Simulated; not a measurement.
# WI: a trial structure relaxed

Aim: relax WI from this start, caesium chloride type (Pm-3m, No. 221), and see where it ends.

Program: an electronic-structure code. Level of theory: DFT PBE, scalar-relativistic, plane waves, PAW. These are calculated values, not measurements.

## 1. The structure to begin with

Symmetry: Pm-3m, No. 221, cubic system. Conventional cell: a = 3.917 Å, b = 3.917 Å, c = 3.917 Å, α = 90.00°, β = 90.00°, γ = 90.00°. W (site symmetry m-3m) has 8 I at 3.39 Å as nearest neighbours. Around I (site symmetry m-3m) lie 8 W at 3.39 Å.

As a file:

```cif
data_structure
_symmetry_space_group_name_H-M 'P 1'
_symmetry_Int_Tables_number 1
_cell_length_a 3.9167
_cell_length_b 3.9167
_cell_length_c 3.9167
_cell_angle_alpha 90.000
_cell_angle_beta 90.000
_cell_angle_gamma 90.000
_cell_volume 60.09
loop_
_atom_site_label
_atom_site_type_symbol
_atom_site_fract_x
_atom_site_fract_y
_atom_site_fract_z
_atom_site_occupancy
W1 W 0.00000 0.00000 0.00000 1
I1 I 0.50000 0.50000 0.50000 1
```

This is candidate A: caesium chloride type (Pm-3m, No. 221).

## 2. A first look at the start (candidate A)

input.yaml

```yaml
crystal:
  lattice:
    - [3.9167257763, 0.0, 0.0]
    - [0.0, 3.9167257763, 0.0]
    - [0.0, 0.0, 3.9167257763]
  atoms:
    - { symbol: W, position: [0.0, 0.0, 0.0] }
    - { symbol: I, position: [0.5, 0.5, 0.5] }
basis:
  ecutwfc: 420
kpoints:
  mp_grid: { grid: [6, 6, 6] }
hamiltonian:
  xc: pbe
scf:
  occupations: { method: gaussian, width: 0.1 }
  lower_state_search: "off"
output:
  forces: true
  stress: true
  eigenvalues: true
```

Started as:

```console
> dft run input.yaml --threads 1 --pin off --max-ram 2560MiB --backend cpu --events-out ev --progress --plain --runs-dir out
```

Output, cut to the lines that bear on the results:

```text
[...]
SCF converged after 6 iterations
Free energy (F): -17892.291873 eV
[...]
E sigma→0 (E₀):  -17892.283827 eV
Entropy (-TS):   -0.016091 eV (-8.046 meV/atom)
Fermi energy:    10.785435 eV
[...]
--- Forces (eV/Å), atoms counted from 1 ---
  atom   1  W     -0.00000000    -0.00000000    -0.00000000
  atom   2  I      0.00000000     0.00000000    -0.00000000
[...]
--- Stress (GPa, compression-positive) ---
      -18.987961       0.000000       0.000000
       -0.000000     -18.987961       0.000000
        0.000000       0.000000     -18.987961
  P = ⅓ Tr σ = -18.9880 GPa (-189.880 kbar)
--- Band table (eV; the first three rows and the last of 20) ---
  k-point 0: bands = ["-63.7289", "-35.7448", "-35.7448", "-35.7373", "-35.7373", "-35.7373", "-27.8813", "-27.8813", "-27.8813", "-3.6016", "7.9758", "7.9758", "7.9758", "8.9753", "9.2620", "9.2620", "11.1107", "11.1107", "11.1107", "17.3491"]
[...]
```

Run time: 1.7 s. Hardware: 1 thread of Arm Neoverse V1, shared host; peak memory 0.3 GiB.

Read-out: pressure -19.0 GPa, largest force 0.00 eV/Å, gap on this mesh none (metal). Stress or forces are large, so a loose relaxation on a coarse mesh comes first.

## 3. Rough relaxation on the coarse mesh (candidate A)

Changes to input.yaml since step 2:

```diff
@@ -11,3 +11,3 @@
 kpoints:
-  mp_grid: { grid: [6, 6, 6] }
+  mp_grid: { grid: [4, 4, 4] }
 hamiltonian:
@@ -21 +21,6 @@
   eigenvalues: true
+relax:
+  adjacent_minimum: "off"
+  f_tol: 0.04
+  max_steps: 70
+  cell: { stress_tol: 0.4 }
```

Started as:

```console
> dft run input.yaml --threads 1 --pin off --max-ram 2560MiB --backend cpu --events-out ev --progress --plain --runs-dir out
```

Output:

```text
Warning: RAYON_NUM_THREADS=1 ignored (pool sized by the plan → 1); use --threads N
Engine: dft, aarch64-unknown-linux-gnu
Pseudopotentials: kind: paw
Pseudopotential: W, paw, valence charge 14, recommended cutoff 420 eV (normal), W.paw
Pseudopotential: I, paw, valence charge 17, recommended cutoff 420 eV (normal), I.paw
Functional definition: PBE
  parameter kappa = 0.804
  parameter beta = 0.06672455060314922
  exchange = pbe_x(kappa = kappa, mu = beta*pi^2/3)
  correlation = pbe_c(beta = beta)
Crystal: 2 atoms, lattice volume = 60.085 Å³
Basis set: ecut = 420 eV, 1189 PW (Γ), exchange–correlation on 54×54×54 points (8 copies of the dense FFT grid, shifted against one another)
Bands: 20, of which v1, the nominal top of the filled ones, is band 16 counted from 1 (15 counted from 0)
Symmetry: 48 space group operations
Space group: Pm-3m (ITA 221), of the structure as read, at distance tolerance 3.9e-5 Å
k-points: 10 of 64
Non-local potential: W, projectors of the file, l = 0: 3, l = 1: 2, l = 2: 2, l = 3: 1
Non-local potential: I, projectors of the file, l = 0: 2, l = 1: 2, l = 2: 2, l = 3: 2
PAW form: soft (Blöchl's): semilocal exchange-correlation on the pseudo side does not see the compensation charge
PAW one-centre angular grid: W, 590 points (default); XC on 64 Gauss nodes
PAW one-centre angular grid: I, 590 points (default); XC on 64 Gauss nodes
Initial density: superposition of atomic densities (neutral atoms: chi_scale 0, normalization atom), corrected by the library's trained network
Initial wavefunctions: pseudopotential atomic-orbital guess
Functional: x = pbe(κ = 0.804, μ = 0.2195149727645171), c = pbe(β = 0.06672455060314922)
SCF iter   1: F=—  HF=-17892.307169 eV  |F-HF|=—  |Δ(HF+E_count)|=         —  Δρ=4.81e-3  dr2=3.44e-2  ethr=1.77e-3  ⟨swp⟩=6.5  Hψ=1019  notcnv=0
preconditioner: auto → Resta (q_TF=auto, 2.443 Å⁻¹)  ε∞=9.0  [insulator: Δε(μ)=0.100 eV  Ē_g=6.107 eV  σ=0.100 eV  W_gap=0.51  n_scr=18 (ndim 8)  ℏωp=17.3 eV  f_vac=0.000  D(μ)=8.18/eV (n_scr^D=122)  ε∞_Penn≈9.0]
SCF iter   2: F=—  HF=-17892.303068 eV  |F-HF|=—  |Δ(HF+E_count)|=   4.10e-3  Δρ=2.69e-3  dr2=1.13e-2  ethr=1.11e-4  ⟨swp⟩=1.2  Hψ=302  notcnv=0
preconditioner: auto → Kerker (q_TF=auto, 2.443 Å⁻¹)  [metal: Δε(μ)=0.095 eV  Ē_g=6.130 eV  σ=0.100 eV  W_gap=0.49  n_scr=18 (ndim 8)  ℏωp=17.3 eV  f_vac=0.000  D(μ)=8.50/eV (n_scr^D=122)]
SCF iter   3: F=—  HF=-17892.301260 eV  |F-HF|=—  |Δ(HF+E_count)|=   1.81e-3  Δρ=3.34e-4  dr2=6.35e-5  ethr=3.65e-5  ⟨swp⟩=2.0  Hψ=234  notcnv=0
SCF iter   4: F=—  HF=-17892.301263 eV  |F-HF|=—  |Δ(HF+E_count)|=   3.73e-6  Δρ=1.15e-4  dr2=6.77e-6  ethr=2.05e-7  ⟨swp⟩=2.2  Hψ=332  notcnv=0
SCF iter   5: F=—  HF=-17892.301264 eV  |F-HF|=—  |Δ(HF+E_count)|=   6.57e-7  Δρ=4.19e-5  dr2=7.18e-7  ethr=2.18e-8  ⟨swp⟩=2.2  Hψ=247  notcnv=0
SCF iter   6: F=-17892.301264 eV  HF=-17892.301264 eV  |F-HF|=2.44e-8  |Δ(HF+E_count)|=   5.63e-8  Δρ=8.11e-6  dr2=3.60e-8  ethr=3.23e-10  ⟨swp⟩=7.5  Hψ=966  notcnv=0
SCF 1 converged in 6 iterations: F = -17892.301264 eV  dr2 = 3.60e-8
relax step   1: F+E_penalty+E_count = -17892.30126395 eV  Δ(F+E_penalty+E_count) = +0.000e0 eV  max|allowed force component| = 3.915e-29 eV/Å  Δτ_max = 0.0000 Å  P = -19.283 GPa  Ω = 60.085 Å³  (6 SCF iters, dr2 threshold 1.00e-7 eV, accepted)
Crystal: 2 atoms, lattice volume = 51.719 Å³
Basis set: ecut = 420 eV, 1021 PW (Γ), exchange–correlation on 54×54×54 points (8 copies of the dense FFT grid, shifted against one another)
Initial density: handed on by an earlier stage of this run
Initial wavefunctions: those handed on with the density
iter 1 solved again at ethr=6.00e-4 eV; its pass at ethr=3.10e-3 eV (dr2=1.86e-1 eV) is discarded
SCF iter   1: F=—  HF=-17893.371149 eV  |F-HF|=—  |Δ(HF+E_count)|=         —  Δρ=1.23e-2  dr2=1.85e-1  ethr=6.00e-4  ⟨swp⟩=1.0  Hψ=1190  notcnv=0
preconditioner: auto → Kerker (q_TF=auto, 2.505 Å⁻¹)  [metal: Δε(μ)=0.113 eV  Ē_g=6.768 eV  σ=0.100 eV  W_gap=0.49  n_scr=18 (ndim 8)  ℏωp=18.6 eV  f_vac=0.000  D(μ)=4.90/eV (n_scr^D=80)]
SCF iter   2: F=—  HF=-17893.337123 eV  |F-HF|=—  |Δ(HF+E_count)|=   3.40e-2  Δρ=5.55e-3  dr2=3.13e-2  ethr=5.98e-4  ⟨swp⟩=2.0  Hψ=247  notcnv=0
SCF iter   3: F=—  HF=-17893.330234 eV  |F-HF|=—  |Δ(HF+E_count)|=   6.89e-3  Δρ=1.80e-3  dr2=2.40e-3  ethr=1.01e-4  ⟨swp⟩=1.8  Hψ=235  notcnv=0
SCF iter   4: F=—  HF=-17893.329915 eV  |F-HF|=—  |Δ(HF+E_count)|=   3.19e-4  Δρ=3.57e-4  dr2=5.46e-5  ethr=7.74e-6  ⟨swp⟩=2.2  Hψ=318  notcnv=0
SCF iter   5: F=—  HF=-17893.329930 eV  |F-HF|=—  |Δ(HF+E_count)|=   1.50e-5  Δρ=7.06e-5  dr2=2.52e-6  ethr=1.76e-7  ⟨swp⟩=1.9  Hψ=264  notcnv=0
SCF iter   6: F=-17893.329931 eV  HF=-17893.329931 eV  |F-HF|=2.36e-9  |Δ(HF+E_count)|=   9.48e-7  Δρ=9.11e-6  dr2=4.07e-8  ethr=6.45e-10  ⟨swp⟩=7.6  Hψ=976  notcnv=0
SCF 2 converged in 6 iterations: F = -17893.329931 eV  dr2 = 4.07e-8
relax step   2: F+E_penalty+E_count = -17893.32993093 eV  Δ(F+E_penalty+E_count) = -1.029e0 eV  max|allowed force component| = 7.889e-31 eV/Å  Δτ_max = 0.0000 Å  P = -19.390 GPa  Ω = 51.719 Å³  energy of the carried Pulay correction = +1.226e-3 eV  (6 SCF iters, dr2 threshold 2.00e-7 eV, accepted)
Crystal: 2 atoms, lattice volume = 44.168 Å³
Basis set: ecut = 420 eV, 847 PW (Γ), exchange–correlation on 54×54×54 points (8 copies of the dense FFT grid, shifted against one another)
iter 1 solved again at ethr=5.03e-4 eV; its pass at ethr=3.10e-3 eV (dr2=1.56e-1 eV) is discarded
SCF iter   1: F=—  HF=-17894.175688 eV  |F-HF|=—  |Δ(HF+E_count)|=         —  Δρ=1.22e-2  dr2=1.57e-1  ethr=5.03e-4  ⟨swp⟩=1.2  Hψ=1229  notcnv=0
preconditioner: auto → Resta (q_TF=auto, 2.572 Å⁻¹)  ε∞=7.8  [insulator: Δε(μ)=0.136 eV  Ē_g=7.740 eV  σ=0.100 eV  W_gap=0.66  n_scr=18 (ndim 8)  ℏωp=20.1 eV  f_vac=0.000  D(μ)=2.64/eV (n_scr^D=26)  ε∞_Penn≈7.8]
SCF iter   2: F=—  HF=-17894.141363 eV  |F-HF|=—  |Δ(HF+E_count)|=   3.43e-2  Δρ=4.80e-3  dr2=1.67e-2  ethr=5.03e-4  ⟨swp⟩=2.0  Hψ=271  notcnv=0
SCF iter   3: F=—  HF=-17894.137402 eV  |F-HF|=—  |Δ(HF+E_count)|=   3.96e-3  Δρ=1.86e-3  dr2=1.77e-3  ethr=5.37e-5  ⟨swp⟩=2.0  Hψ=253  notcnv=0
SCF iter   4: F=—  HF=-17894.137156 eV  |F-HF|=—  |Δ(HF+E_count)|=   2.46e-4  Δρ=3.14e-4  dr2=3.20e-5  ethr=5.71e-6  ⟨swp⟩=2.1  Hψ=303  notcnv=0
SCF iter   5: F=—  HF=-17894.137163 eV  |F-HF|=—  |Δ(HF+E_count)|=   7.00e-6  Δρ=4.70e-5  dr2=8.72e-7  ethr=1.03e-7  ⟨swp⟩=2.2  Hψ=260  notcnv=0
SCF iter   6: F=-17894.137164 eV  HF=-17894.137164 eV  |F-HF|=3.70e-9  |Δ(HF+E_count)|=   2.26e-7  Δρ=6.56e-6  dr2=1.53e-8  ethr=6.45e-10  ⟨swp⟩=7.6  Hψ=938  notcnv=0
SCF 3 converged in 6 iterations: F = -17894.137164 eV  dr2 = 1.53e-8
relax step   3: F+E_penalty+E_count = -17894.13716361 eV  Δ(F+E_penalty+E_count) = -8.072e-1 eV  max|allowed force component| = 3.336e-30 eV/Å  Δτ_max = 0.0000 Å  P = -13.248 GPa  Ω = 44.168 Å³  energy of the carried Pulay correction = +2.503e-3 eV  (6 SCF iters, dr2 threshold 2.00e-7 eV, accepted)
Crystal: 2 atoms, lattice volume = 37.391 Å³
Basis set: ecut = 420 eV, 739 PW (Γ), exchange–correlation on 54×54×54 points (8 copies of the dense FFT grid, shifted against one another)
iter 1 solved again at ethr=6.07e-4 eV; its pass at ethr=3.10e-3 eV (dr2=1.88e-1 eV) is discarded
SCF iter   1: F=—  HF=-17894.414444 eV  |F-HF|=—  |Δ(HF+E_count)|=         —  Δρ=1.49e-2  dr2=1.90e-1  ethr=6.07e-4  ⟨swp⟩=1.4  Hψ=1222  notcnv=0
preconditioner: auto → none  [metal: Δε(μ)=0.018 eV  Ē_g=8.896 eV  σ=0.100 eV  W_gap=0.10  n_scr=6 (ndim 8)  ℏωp=21.9 eV  f_vac=0.000  D(μ)=6.02/eV (n_scr^D=92)]
SCF iter   2: F=—  HF=-17894.371364 eV  |F-HF|=—  |Δ(HF+E_count)|=   4.31e-2  Δρ=5.60e-3  dr2=2.40e-2  ethr=6.07e-4  ⟨swp⟩=2.0  Hψ=268  notcnv=0
SCF iter   3: F=—  HF=-17894.365215 eV  |F-HF|=—  |Δ(HF+E_count)|=   6.15e-3  Δρ=5.80e-4  dr2=1.42e-4  ethr=7.74e-5  ⟨swp⟩=1.9  Hψ=277  notcnv=0
SCF iter   4: F=—  HF=-17894.365185 eV  |F-HF|=—  |Δ(HF+E_count)|=   3.03e-5  Δρ=1.42e-4  dr2=3.76e-6  ethr=4.58e-7  ⟨swp⟩=2.3  Hψ=351  notcnv=0
iter 5 did not close the SCF: its close was put off for the readings that it lacked (scf_convergence_deferred on its scf_iter line)
SCF iter   5: F=-17894.365187 eV  HF=-17894.365187 eV  |F-HF|=4.40e-8  |Δ(HF+E_count)|=   2.15e-6  Δρ=3.13e-5  dr2=1.48e-7  ethr=1.21e-8  ⟨swp⟩=2.0  Hψ=342  notcnv=0
SCF iter   6: F=-17894.365187 eV  HF=-17894.365187 eV  |F-HF|=3.90e-9  |Δ(HF+E_count)|=   3.10e-8  Δρ=5.66e-6  dr2=5.07e-9  ethr=4.77e-10  ⟨swp⟩=4.3  Hψ=964  notcnv=0
SCF 4 converged in 6 iterations: F = -17894.365187 eV  dr2 = 5.07e-9
relax step   4: F+E_penalty+E_count = -17894.36518706 eV  Δ(F+E_penalty+E_count) = -2.280e-1 eV  max|allowed force component| = 5.588e-30 eV/Å  Δτ_max = 0.0000 Å  P = +5.365 GPa  Ω = 37.391 Å³  energy of the carried Pulay correction = +3.817e-3 eV  (6 SCF iters, dr2 threshold 2.00e-7 eV, accepted)
Crystal: 2 atoms, lattice volume = 38.795 Å³
Basis set: ecut = 420 eV, 751 PW (Γ), exchange–correlation on 54×54×54 points (8 copies of the dense FFT grid, shifted against one another)
iter 1 solved again at ethr=3.82e-5 eV; its pass at ethr=3.10e-3 eV (dr2=1.18e-2 eV) is discarded
SCF iter   1: F=—  HF=-17894.389513 eV  |F-HF|=—  |Δ(HF+E_count)|=         —  Δρ=3.81e-3  dr2=1.19e-2  ethr=3.82e-5  ⟨swp⟩=1.9  Hψ=1196  notcnv=0
preconditioner: auto → Kerker (q_TF=auto, 2.628 Å⁻¹)  [metal: Δε(μ)=0.056 eV  Ē_g=8.754 eV  σ=0.100 eV  W_gap=0.30  n_scr=18 (ndim 8)  ℏωp=21.5 eV  f_vac=0.000  D(μ)=4.74/eV (n_scr^D=80)]
SCF iter   2: F=—  HF=-17894.387096 eV  |F-HF|=—  |Δ(HF+E_count)|=   2.42e-3  Δρ=1.82e-3  dr2=2.45e-3  ethr=3.82e-5  ⟨swp⟩=1.7  Hψ=210  notcnv=0
SCF iter   3: F=—  HF=-17894.386547 eV  |F-HF|=—  |Δ(HF+E_count)|=   5.49e-4  Δρ=5.16e-4  dr2=9.94e-5  ethr=7.89e-6  ⟨swp⟩=2.0  Hψ=252  notcnv=0
SCF iter   4: F=—  HF=-17894.386537 eV  |F-HF|=—  |Δ(HF+E_count)|=   1.01e-5  Δρ=9.70e-5  dr2=3.45e-6  ethr=3.20e-7  ⟨swp⟩=2.5  Hψ=328  notcnv=0
SCF iter   5: F=-17894.386537 eV  HF=-17894.386537 eV  |F-HF|=1.24e-8  |Δ(HF+E_count)|=   1.35e-7  Δρ=2.71e-5  dr2=1.96e-7  ethr=6.45e-10  ⟨swp⟩=4.8  Hψ=1068  notcnv=0
SCF 5 converged in 5 iterations: F = -17894.386537 eV  dr2 = 1.96e-7
relax step   5: F+E_penalty+E_count = -17894.38653728 eV  Δ(F+E_penalty+E_count) = -2.135e-2 eV  max|allowed force component| = 2.156e-29 eV/Å  Δτ_max = 0.0000 Å  P = -0.254 GPa  Ω = 38.795 Å³  energy of the carried Pulay correction = +3.530e-3 eV  (5 SCF iters, dr2 threshold 2.00e-7 eV, accepted)
Basis set: ecut = 420 eV, 751 PW (Γ), exchange–correlation on 48×48×48 points (8 copies of the dense FFT grid, shifted against one another)
Initial wavefunctions: pseudopotential atomic-orbital guess (no wavefunctions were taken with the density)
iter 1 solved again at ethr=4.54e-8 eV; its pass at ethr=3.10e-3 eV (dr2=1.41e-5 eV) is discarded
SCF iter   1: F=—  HF=-17894.384675 eV  |F-HF|=—  |Δ(HF+E_count)|=         —  Δρ=3.32e-4  dr2=5.55e-6  ethr=4.54e-8  ⟨swp⟩=3.2  Hψ=1600  notcnv=0
preconditioner: auto → Kerker (q_TF=auto, 2.628 Å⁻¹)  [metal: Δε(μ)=0.048 eV  Ē_g=8.724 eV  σ=0.100 eV  W_gap=0.27  n_scr=18 (ndim 8)  ℏωp=21.5 eV  f_vac=0.000  D(μ)=4.89/eV (n_scr^D=80)]
SCF iter   2: F=—  HF=-17894.384675 eV  |F-HF|=—  |Δ(HF+E_count)|=   4.47e-7  Δρ=1.76e-4  dr2=1.60e-6  ethr=1.79e-8  ⟨swp⟩=2.1  Hψ=333  notcnv=0
SCF iter   3: F=—  HF=-17894.384672 eV  |F-HF|=—  |Δ(HF+E_count)|=   2.51e-6  Δρ=1.81e-5  dr2=3.19e-8  ethr=5.18e-9  ⟨swp⟩=2.6  Hψ=347  notcnv=0
SCF iter   4: F=—  HF=-17894.384672 eV  |F-HF|=—  |Δ(HF+E_count)|=   1.50e-8  Δρ=3.18e-6  dr2=2.41e-9  ethr=1.03e-10  ⟨swp⟩=2.1  Hψ=262  notcnv=0
SCF iter   5: F=-17894.384672 eV  HF=-17894.384672 eV  |F-HF|=3.27e-11  |Δ(HF+E_count)|=  2.40e-10  Δρ=6.94e-7  dr2=1.72e-10  ethr=4.13e-12  ⟨swp⟩=6.3  Hψ=818  notcnv=0
SCF 6 converged in 5 iterations: F = -17894.384672 eV  dr2 = 1.72e-10
relax step   6: F+E_penalty+E_count = -17894.38467233 eV  Δ(F+E_penalty+E_count) = +1.865e-3 eV  max|allowed force component| = 6.968e-30 eV/Å  Δτ_max = 0.0000 Å  P = -0.278 GPa  Ω = 38.795 Å³  stress off target by 2.78e-1 GPa  SCF on the basis re-selected at this cell (its energy is not comparable with the rows above)  (5 SCF iters)
basis re-selected at this cell: Δ(F+E_penalty+E_count) = +1.865e-3 eV, ΔP = -0.024 GPa vs the last step (what re-selecting the basis moved, of the pressure what is left beyond the Pulay correction that the steps carried, after the strain that the cell walked since its last selection, with what the two solves' SCF thresholds leave and, on support functions, any second-order correction that the steps lacked; it is no measure of the basis error at this ecutwfc). The dense FFT grid was sized anew with the basis: this SCF ran on 24×24×24 points, the steps before it on 27×27×27, so part of this shift can come from that change (see relax.cell in the input reference). This SCF's stress stands 2.78e-1 GPa from its target on what of the cell is left free (relax.cell.stress_tol is 4.00e-1 GPa) and its largest allowed force component is 6.97e-30 eV/Å (relax.f_tol is 4.00e-2 eV/Å): within both
SCF converged after 5 iterations
Free energy (F): -17894.384672 eV
Harris-Foulkes:  -17894.384672 eV  (|F-HF|=3.27e-11)
Internal energy: -17894.360210 eV  (E = F + TS)
E sigma→0 (E₀):  -17894.372441 eV
Entropy (-TS):   -0.024463 eV (-12.231 meV/atom)
Fermi energy:    19.311007 eV
--- Per-component energies (eV) ---
  E_band       = -332.668045
  E_kinetic    = 642.831168
  E_local      = -1894.294357  (includes V_loc(G=0)·N_el)
  E_nonlocal   = -88.274848
  E_hartree    = 958.271823
  E_xc         = -395.443214
  E_vxc        = -368.331541  (∫ρ·V_xc dr)
  E_paw        = -13378.921311  (= ΣΔE_a)
  E_vpaw       = -541.141883  (= ΣTr[D̂ρ^β])
  E_aug_tail   = -0.000037  (compensation charges beyond the density's cutoff)
  E_ewald      = -3738.529435
  E_smearing   = -0.024463  (= −TS)
  E_closure    = -0.000000  (closes the sum)
  Σ components = -17894.384672   (vs F -17894.384672, Δ=0.00e0)
--- Forces (eV/Å), atoms counted from 1 ---
  atom   1  W      0.00000000     0.00000000    -0.00000000
  atom   2  I     -0.00000000     0.00000000    -0.00000000
  max |Σ_I F_I| component: 1.13e-29 eV/Å
--- Stress (GPa, compression-positive) ---
       -0.278079       0.000000      -0.000000
        0.000000      -0.278079       0.000000
        0.000000       0.000000      -0.278079
  P = ⅓ Tr σ = -0.2781 GPa (-2.781 kbar)
--- Band table (eV; the first three rows and the last of 10) ---
  k-point 0: bands = ["-54.8751", "-28.3353", "-28.3353", "-28.3093", "-28.3093", "-28.3093", "-19.1059", "-19.1059", "-19.1059", "2.0026", "15.8031", "15.8031", "15.8255", "15.8255", "15.8255", "19.4782", "19.6958", "19.6958", "19.6958", "26.8528"]
  k-point 1: bands = ["-54.8734", "-28.3351", "-28.3279", "-28.3115", "-28.3115", "-28.3091", "-19.1663", "-19.0992", "-19.0992", "2.6375", "11.7798", "15.2585", "15.2585", "16.1868", "18.1185", "19.7978", "20.8107", "20.8107", "22.1197", "24.5372"]
  k-point 2: bands = ["-54.8717", "-28.3349", "-28.3206", "-28.3137", "-28.3137", "-28.3089", "-19.2259", "-19.0925", "-19.0925", "3.5197", "9.4551", "14.8067", "14.8067", "16.6727", "19.9047", "20.8957", "22.5692", "22.5692", "22.9240", "23.0123"]
  k-point 9: bands = ["-54.8652", "-28.3179", "-28.3179", "-28.3179", "-28.3126", "-28.3126", "-19.1895", "-19.1895", "-19.1895", "5.4607", "11.2109", "11.2109", "11.2109", "20.0740", "20.0740", "20.0740", "21.4692", "21.4692", "23.0993", "23.1449"]
--- Relaxed structure (5 steps of the walk, 5 accepted, 1 SCFs on fresh bases) ---
  F+E_penalty+E_count = -17894.38467233 eV   max|allowed force component| = 6.968e-30 eV/Å   (the final SCF, on the basis selected at the relaxed cell)
  cell:  # Å, volume = 38.7953 Å³
    - [3.385268562242233, 9.62964972193618e-34, 1.2839532962581567e-34]
    - [1.9901276092001435e-33, 3.385268562242233, -5.135813185032629e-34]
    - [3.8518598887744726e-34, -5.135813185032629e-34, 3.385268562242233]
  atoms:
    - { symbol: W, position: [1.0920014769228555e-37, -2.048830722378056e-36, -2.608760961565421e-47] }
    - { symbol: I, position: [0.49999999999999994, 0.49999999999999994, 0.49999999999999994] }
```

It took 6.6 s on 1 thread of Arm Neoverse V1, shared host; peak memory 0.3 GiB.

Step by step:

```
step  energy from step 1 (eV/cell)  largest force component (eV/Å)  pressure (GPa)  volume (Å³)
   1                        0.0000                          0.0000          -19.28        60.09
   2                       -1.0287                          0.0000          -19.39        51.72
   3                       -1.8359                          0.0000          -13.25        44.17
   4                       -2.0639                          0.0000            5.37        37.39
   5                       -2.0853                          0.0000           -0.25        38.80
   6                       -2.0834                          0.0000           -0.28        38.80
```

Step 1 is the start. Step 6 repeats the geometry before it on a plane-wave basis chosen anew for that cell, so its energy need not be comparable with the rows above.

|  | before | after | change |
| --- | --- | --- | --- |
| a (Å) | 3.917 | 3.385 | -13.6 % |
| b (Å) | 3.917 | 3.385 | -13.6 % |
| c (Å) | 3.917 | 3.385 | -13.6 % |
| volume (Å³/atom) | 30.04 | 19.40 | -35.4 % |
| shortest distance (Å) | 3.392 | 2.932 | -13.6 % |
| space group (0.01 Å) | Pm-3m | Pm-3m | same |

The run keeps the 48 symmetry operations of the start, so it could not have lowered the symmetry.

[end of part 1 of 3]
